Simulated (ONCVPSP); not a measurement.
**An ONCV potential for ruthenium, from input to tests**

Aim: build the potential from the settings below, then test how well it stands in for the atom: other configurations, scattering, ghost states and the plane-wave cutoff that it needs.

The numbers are computed with ONCVPSP 4.0.1.1 (patched build) (PBEsol, scalar-relativistic, spin-unpolarised reference atom).

## 1. Settings

The settings as typed:

```
element                 : ruthenium (Ru, Z = 44)
type                    : optimised norm-conserving Vanderbilt (ONCV)
frozen core             : [Ar] 3d10
valence charge          : 16
reference configuration : 4s2 4p6 4d7 5s1
partial waves           : 4s+5s: rc 1.18 bohr, ncon 4, nbas 8, qcut 7.6 1/bohr, 2 projectors; 4p: rc 1.75 bohr, ncon 3, nbas 8, qcut 7.9 1/bohr, 3 projectors, debl 3.1 Ha; 4d: rc 1.35 bohr, ncon 3, nbas 7, qcut 8.3 1/bohr, 2 projectors, debl 0.7 Ha
local potential         : polynomial inside 1.18 bohr (lpopt 5, dvloc0 0 Ha)
core correction         : not asked for
```

The nodes and maxima of the atom's own shells, from an earlier all-electron run, set the scale for the radii.

All-electron outer shells of the reference configuration (PBEsol, scalar-relativistic, ld1.x):

```json
{"shell": "3d", "level (eV)": "-273.13", "outermost node (bohr)": "–", "outermost maximum (bohr)": "0.30"}
{"shell": "4s", "level (eV)": "-76.31", "outermost node (bohr)": "0.48", "outermost maximum (bohr)": "0.92"}
{"shell": "4p", "level (eV)": "-46.38", "outermost node (bohr)": "0.49", "outermost maximum (bohr)": "0.98"}
{"shell": "4d", "level (eV)": "-5.22", "outermost node (bohr)": "0.48", "outermost maximum (bohr)": "1.21"}
{"shell": "5s", "level (eV)": "-4.27", "outermost node (bohr)": "1.24", "outermost maximum (bohr)": "2.73"}
{"shell": "5p", "level (eV)": "-0.87", "outermost node (bohr)": "1.41", "outermost maximum (bohr)": "3.87"}
```

## 2. Generation

Ru.dat

```
# ATOM AND REFERENCE CONFIGURATION
# atsym  z   nc   nv     iexc    psfile
  Ru 44.00    6    4  -116133      upf
#
#   n    l    f
    1    0    2.00
    2    0    2.00
    2    1    6.00
    3    0    2.00
    3    1    6.00
    3    2   10.00
    4    0    2.00
    4    1    6.00
    4    2    7.00
    5    0    1.00
#
# PSEUDOPOTENTIAL AND OPTIMIZATION
# lmax
    2
#
#   l,   rc,      ep,       ncon, nbas, qcut
    0    1.18    0.00    4    8    7.60
    1    1.75    0.00    3    8    7.90
    2    1.35    0.00    3    7    8.30
#
# LOCAL POTENTIAL
# lloc, lpopt,  rc(5),   dvloc0
    4    5    1.18    0.00
#
# VANDERBILT-KLEINMAN-BYLANDER PROJECTORs
# l, nproj, debl
    0    2    3.80
    1    3    3.10
    2    2    0.70
#
# MODEL CORE CHARGE
# icmod, fcfact, rcfact
    0    0.00    0.00
#
# LOG DERIVATIVE ANALYSIS
# epsh1, epsh2, depsh
   -4.00    5.00    0.02
#
# OUTPUT GRID
# rlmax, drl
    6.00    0.01
#
# TEST CONFIGURATIONS
# ncnf
    4
# nvcnf
#   n    l    f
    4
    4    0    2.00
    4    1    6.00
    4    2    7.00
    5    0    0.00
#
    4
    4    0    2.00
    4    1    6.00
    4    2    6.00
    5    0    0.00
#
    4
    4    0    2.00
    4    1    6.00
    4    2    5.00
    5    0    0.00
#
    4
    4    0    1.00
    4    1    6.00
    4    2    7.00
    5    0    1.00
#
```

The run is started by

```sh
$ oncvpsp.x < Ru.dat > Ru.out
```

The output, Ru.out (without the consistency checks and plot data):

```text
ONCVPSP  (Optimized Norm-Conservinng Vanderbilt PSeudopotential)
scalar-relativistic version 4.0.1.1, modified

#   n    l    f        energy (Ha)
    1    0    2.00    -8.0571099E+02
    2    0    2.00    -1.1585219E+02
    2    1    6.00    -1.0377877E+02
    3    0    2.00    -2.0391792E+01
    3    1    6.00    -1.6424996E+01
    3    2   10.00    -1.0037270E+01
    4    0    2.00    -2.8045340E+00
    4    1    6.00    -1.7044325E+00
    4    2    7.00    -1.9171719E-01
    5    0    1.00    -1.5687351E-01

Reference configufation results
  iterations    30
  all-electron total energy (Ha)   -4.52843367D+03

Begin loop to  construct optimized pseudo wave functions
and semi-local pseudopoentials for all angular momenta

Calculating optimized projector #   1

 for l=   0

    Fraction of norm inside rc  0.710062
    Optimizing pswf for qcut=   7.59 a_B^-1,  ecut=  28.81 Ha
    Residual kinetic energy error=  1.12D-03 Ha

    Energy error per electron        Cutoff
         Ha          eV             Ha
         0.01000     0.27211       22.84
         0.00100     0.02721       30.27
         0.00010     0.00272      112.01
         0.00001     0.00027      134.44

Calculating optimized projector #   2

 for l=   0

    Fraction of norm inside rc  0.033363
    Optimizing pswf for qcut=   7.59 a_B^-1,  ecut=  28.81 Ha
    Residual kinetic energy error=  1.82D-04 Ha

    Energy error per electron        Cutoff
         Ha          eV             Ha
         0.01000     0.27211       17.18
         0.00100     0.02721       24.45
         0.00010     0.00272       31.36
         0.00001     0.00027       75.08

   Wellstate for l =  1  n =  6
     eigenvalue =   1.3956
     asymptotic potential =   1.8956
     half-point radius =  3.9009

   Wellstate for l =  1  n =  7
     eigenvalue =   4.4956
     asymptotic potential =   4.9956
     half-point radius =  3.2172

Calculating optimized projector #   1

 for l=   1

    Fraction of norm inside rc  0.921619
    Optimizing pswf for qcut=   7.91 a_B^-1,  ecut=  31.29 Ha
    Residual kinetic energy error=  7.29D-08 Ha

    Energy error per electron        Cutoff
         Ha          eV             Ha
         0.01000     0.27211       11.82
         0.00100     0.02721       15.17
         0.00010     0.00272       17.88
         0.00001     0.00027       19.93

Calculating optimized projector #   2

 for l=   1

    Fraction of norm inside rc  0.096377
    Optimizing pswf for qcut=   7.91 a_B^-1,  ecut=  31.29 Ha
    Residual kinetic energy error=  4.59D-07 Ha

    Energy error per electron        Cutoff
         Ha          eV             Ha
         0.01000     0.27211       10.46
         0.00100     0.02721       13.59
         0.00010     0.00272       16.42
         0.00001     0.00027       24.76

Calculating optimized projector #   3

 for l=   1

    Fraction of norm inside rc  0.122299
    Optimizing pswf for qcut=   7.91 a_B^-1,  ecut=  31.29 Ha
    Residual kinetic energy error=  1.26D-05 Ha

    Energy error per electron        Cutoff
         Ha          eV             Ha
         0.01000     0.27211       11.90
         0.00100     0.02721       14.84
         0.00010     0.00272       26.09
         0.00001     0.00027       31.87

   Wellstate for l =  2  n =  5
     eigenvalue =   0.5083
     asymptotic potential =   1.0083
     half-point radius =  5.0408

Calculating optimized projector #   1

 for l=   2

    Fraction of norm inside rc  0.397898
    Optimizing pswf for qcut=   8.32 a_B^-1,  ecut=  34.57 Ha
    Residual kinetic energy error=  1.14D-05 Ha

    Energy error per electron        Cutoff
         Ha          eV             Ha
         0.01000     0.27211       19.09
         0.00100     0.02721       25.37
         0.00010     0.00272       30.17
         0.00001     0.00027       35.38

Calculating optimized projector #   2

 for l=   2

    Fraction of norm inside rc  0.094049
    Optimizing pswf for qcut=   8.32 a_B^-1,  ecut=  34.57 Ha
    Residual kinetic energy error=  5.45D-06 Ha

    Energy error per electron        Cutoff
         Ha          eV             Ha
         0.01000     0.27211       16.21
         0.00100     0.02721       23.00
         0.00010     0.00272       28.71
         0.00001     0.00027       33.45

Construct Vanderbilt / Kleinmman-Bylander projectors

B matrix Hermiticity error, ll=   0
   1   2    2.8340E-04

  Orthonormal projector coefficients  1.5631E+01  1.7974E+00

B matrix Hermiticity error, ll=   1
   1   2   -3.4831E-04
   1   3    6.6102E-04
   2   3    1.9937E-04

  Orthonormal projector coefficients  8.5076E+00  2.1581E+00  2.6028E-01

B matrix Hermiticity error, ll=   2
   1   2    5.7270E-05

  Orthonormal projector coefficients  2.2012E+00  3.7805E-01

Pseudoatom total energy  -94.837467

Diagnostic tests using Vanderbilt-Kleinman-Bylander pseudopotentials
  1 or more projectors used as specified by nproj input data

   l    rcore       rmatch      e in        delta e   norm test  slope test

   0   1.1809135   1.2167686  -2.8045340  -0.0000313   1.0001767   1.0002062
   0   1.1809135   1.2167686  -0.1568735   0.0000061   1.0000997   1.0000936

   1   1.7526081   1.8058211  -1.7044325   0.0000027   1.0001590   1.0001630
   1   1.7526081   1.8058211   1.3955675   0.0000681   1.0002437   1.0002437
   1   1.7526081   1.8058211   4.4955675   0.0000661   1.0003870   1.0003870

   2   1.3551010   1.3962448  -0.1917172  -0.0000038   1.0000723   1.0000069
   2   1.3551010   1.3962448   0.5082828   0.0000006   1.0002120   1.0002120

 Testing for bound ghosts
   n   l    E NL Schr. Eq   E Basis Diag.   E Cutoff

   1   0       -2.804565       -2.804425    188.12
   2   0       -0.156867        0.202206    188.12

   2   1       -1.704430       -1.704429    129.17

   3   2       -0.191721       -0.172519    140.08

 Testing for highly-localized positive-energy ghosts
       l    <radius>/rc     E Basis Diag.   E Cutoff

       0        0.904634       11.116338    188.12  WARNING - GHOST(+)

Test configuration 0

   n   l     f        eae           eps        diff
   1   0  2.0000 -805.71098883
   2   0  2.0000 -115.85218642
   2   1  6.0000 -103.77877074
   3   0  2.0000  -20.39179182
   3   1  6.0000  -16.42499615
   3   2 10.0000  -10.03727010
   4   0  2.0000   -2.80453396   -2.80456523   -3.13D-05
   4   1  6.0000   -1.70443252   -1.70442977    2.74D-06
   4   2  7.0000   -0.19171719   -0.19172104   -3.85D-06
   5   0  1.0000   -0.15687351   -0.15686746    6.05D-06

    Total energies and differences
      AE_ref= -4.52843367D+03  AE_tst= -4.52843367D+03  dif=  0.00D+00
      PS_ref= -9.48374668D+01  PS_tst= -9.48374668D+01  dif=  2.98D-13
      PSP excitation error= -2.98D-13

Test configuration 1

   n   l     f        eae           eps        diff
   1   0  2.0000 -805.98174450
   2   0  2.0000 -116.11875702
   2   1  6.0000 -104.04560019
   3   0  2.0000  -20.65969562
   3   1  6.0000  -16.69288633
   3   2 10.0000  -10.30480825
   4   0  2.0000   -3.07605789   -3.07627631   -2.18D-04
   4   1  6.0000   -1.97731594   -1.97735651   -4.06D-05
   4   2  7.0000   -0.46107789   -0.46107907   -1.19D-06

    Total energies and differences
      AE_ref= -4.52843367D+03  AE_tst= -4.52816542D+03  dif=  2.68D-01
      PS_ref= -9.48374668D+01  PS_tst= -9.45691629D+01  dif=  2.68D-01
      PSP excitation error= -5.00D-05

Test configuration 2

   n   l     f        eae           eps        diff
   1   0  2.0000 -806.45829341
   2   0  2.0000 -116.59952422
   2   1  6.0000 -104.52604996
   3   0  2.0000  -21.13820507
   3   1  6.0000  -17.17139138
   3   2 10.0000  -10.78377648
   4   0  2.0000   -3.54358226   -3.54344097    1.41D-04
   4   1  6.0000   -2.43864784   -2.43861965    2.82D-05
   4   2  6.0000   -0.88673808   -0.88673469    3.40D-06

    Total energies and differences
      AE_ref= -4.52843367D+03  AE_tst= -4.52749715D+03  dif=  9.37D-01
      PS_ref= -9.48374668D+01  PS_tst= -9.39008593D+01  dif=  9.37D-01
      PSP excitation error= -7.83D-05

Test configuration 3

   n   l     f        eae           eps        diff
   1   0  2.0000 -807.01636436
   2   0  2.0000 -117.16390676
   2   1  6.0000 -105.09005111
   3   0  2.0000  -21.69656995
   3   1  6.0000  -17.72973741
   3   2 10.0000  -11.34305219
   4   0  2.0000   -4.07862858   -4.07769894    9.30D-04
   4   1  6.0000   -2.96431452   -2.96416788    1.47D-04
   4   2  5.0000   -1.37199182   -1.37175269    2.39D-04

    Total energies and differences
      AE_ref= -4.52843367D+03  AE_tst= -4.52637226D+03  dif=  2.06D+00
      PS_ref= -9.48374668D+01  PS_tst= -9.27759961D+01  dif=  2.06D+00
      PSP excitation error= -6.05D-05

Test configuration 4

   n   l     f        eae           eps        diff
   1   0  2.0000 -806.30425824
   2   0  2.0000 -116.41212847
   2   1  6.0000 -104.34086624
   3   0  2.0000  -20.94683653
   3   1  6.0000  -16.97974735
   3   2 10.0000  -10.59058882
   4   0  1.0000   -3.28898553   -3.28911741   -1.32D-04
   4   1  6.0000   -2.17489353   -2.17714005   -2.25D-03
   4   2  7.0000   -0.60668526   -0.60626312    4.22D-04
   5   0  1.0000   -0.43958190   -0.43971868   -1.37D-04

    Total energies and differences
      AE_ref= -4.52843367D+03  AE_tst= -4.52539677D+03  dif=  3.04D+00
      PS_ref= -9.48374668D+01  PS_tst= -9.17994499D+01  dif=  3.04D+00
      PSP excitation error= -1.11D-03
```

It took 6.4 s on 1 thread of Neoverse-N1, shared host.

All-electron and pseudo partial waves u(r) = r·R(r), from the program's wave files:

```csv
r (bohr),4s AE,4s PS,4d AE,4d PS
0.088,0.3958,0.0253,-0.1273,0.0021
0.175,-0.0434,0.0694,-0.3347,0.0159
0.262,-0.5725,0.1487,-0.3864,0.0505
0.350,-0.5712,0.2726,-0.2860,0.1108
0.438,-0.2174,0.4346,-0.1047,0.1956
0.525,0.2272,0.6145,0.0965,0.2972
0.612,0.6203,0.7922,0.2862,0.4071
0.700,0.9073,0.9495,0.4498,0.5161
0.788,1.0781,1.0674,0.5797,0.6137
0.875,1.1491,1.1320,0.6751,0.6924
0.962,1.1466,1.1385,0.7409,0.7502
1.050,1.0937,1.0920,0.7821,0.7873
1.138,1.0099,1.0097,0.8030,0.8055
1.225,0.9118,0.9116,0.8081,0.8087
1.312,0.8087,0.8086,0.8014,0.8014
1.400,0.7064,0.7063,0.7860,0.7860
1.487,0.6113,0.6112,0.7648,0.7647
1.575,0.5235,0.5234,0.7390,0.7390
1.662,0.4460,0.4459,0.7110,0.7109
1.750,0.3770,0.3769,0.6810,0.6810
1.838,0.3171,0.3171,0.6504,0.6503
1.925,0.2663,0.2662,0.6200,0.6199
2.012,0.2228,0.2228,0.5899,0.5899
2.100,0.1856,0.1855,0.5602,0.5602
2.188,0.1541,0.1541,0.5314,0.5313
2.275,0.1281,0.1280,0.5039,0.5039
```

## 3. The configuration tests of the same run

The tests as a table, with energies relative to 4s2 4p6 4d7 5s1.

```tsv
valence configuration	charge	ΔE all-electron (eV)	error AE − PS (meV)
4s2 4p6 4d7 5s0	+1	7.300	-1.4
4s2 4p6 4d6 5s0	+2	25.484	-2.1
4s2 4p6 4d5 5s0	+3	56.094	-1.6
4s1 4p6 4d7 5s1	+1	82.638	-30
```

## 4. Logarithmic derivatives

Taken from the files of the generation run. The phase is arctan(r·R′/R) of the radial function R, unwrapped, with energies in Ha. A pole is an energy at which the radial function vanishes at the test radius. The pseudo phase is shifted by a multiple of π to meet the all-electron one at the reference energy. Levels narrower than the energy grid can be missing from the poles. The last column is the largest difference on the grid between −0.5 and +0.5 Ha.

| channel | radius (bohr) | reference (Ha) | poles AE | poles PS | window around the reference with phases within 0.05 rad (Ha) | largest difference near zero (rad) |
| --- | --- | --- | --- | --- | --- | --- |
| s | 1.20 | -0.16 | 0.35 | 0.35 | the whole range | 0.000 |
| p | 1.77 | -1.70 | -1.25 | -1.25 | the whole range | 0.000 |
| d | 1.37 | -0.19 | 2.61 | 2.61 | the whole range | 0.000 |

Phases (rad) along the scan:

```csv
E (Ha),d AE,d PS,p AE,p PS
-3.98,1.157,1.157,1.244,1.244
-3.50,1.105,1.104,1.183,1.183
-3.02,1.032,1.032,1.067,1.067
-2.54,0.924,0.924,0.740,0.740
-2.06,0.752,0.752,-0.609,-0.609
-1.58,0.458,0.458,-1.406,-1.406
-1.10,-0.024,-0.024,-1.617,-1.617
-0.62,-0.573,-0.573,-1.732,-1.732
-0.14,-0.958,-0.958,-1.831,-1.831
0.34,-1.184,-1.184,-1.949,-1.949
0.82,-1.322,-1.322,-2.133,-2.133
1.30,-1.415,-1.415,-2.498,-2.498
1.78,-1.483,-1.483,-3.224,-3.224
2.26,-1.537,-1.537,-3.912,-3.912
2.74,-1.583,-1.583,-4.242,-4.242
3.22,-1.624,-1.625,-4.404,-4.404
3.70,-1.665,-1.665,-4.499,-4.499
4.18,-1.707,-1.708,-4.561,-4.561
4.66,-1.754,-1.756,-4.606,-4.606
```

## 5. Convergence and ghost test

Read off the output, the cutoffs (Ha) at which the residual kinetic energy of the hardest occupied pseudo-wave falls to 1 and 0.1 mHa per electron: 30 Ha and 112 Ha.

The program's own ghost test: no bound ghost flagged; GHOST(+) flagged for s at 302.5 eV.

Cutoff (Ha) at which the first wave of each channel reaches a given error (Ha per electron):

```csv
error,s,p,d
1.0e-02,22.8,11.8,19.1
3.2e-03,25.9,13.5,22.3
1.0e-03,30.3,15.2,25.4
3.2e-04,66.6,16.5,27.9
1.0e-04,112.0,17.9,30.2
3.2e-05,124.4,18.9,32.5
1.0e-05,134.4,19.9,35.4
```

## 6. What came out

| quantity | value |
| --- | --- |
| cutoffs for 1 and 0.1 mHa per electron, occupied waves | 30 Ha and 112 Ha |
| bound ghosts | none found |
| GHOST(+) flags | s at 302 eV |
| largest test error (AE − PS) | -30 meV, for 4s1 4p6 4d7 5s1 |
| largest phase difference near zero energy, channels read | 0.000 rad |

What this shows: By total energies transferability is fair: the largest error is 30 meV on 82.6 eV, for 4s1 4p6 4d7 5s1. That test lies far up in energy; among those under 40 eV, nearer to bonding, the largest error is 2.1 meV. By its cutoff, 30 Ha for the looser tolerance, it is of middling hardness. The tighter tolerance needs 112 Ha, and converged work needs a cutoff nearer that. At the looser tolerance the 4s wave is the slowest; 4d needs 25 Ha. No bound ghost shows below the valence levels. Near zero energy the phases of the channels with partial waves agree within 0.001 rad. The program also flags highly localised states, GHOST(+) (s). All of this concerns the isolated atom, not yet a solid.
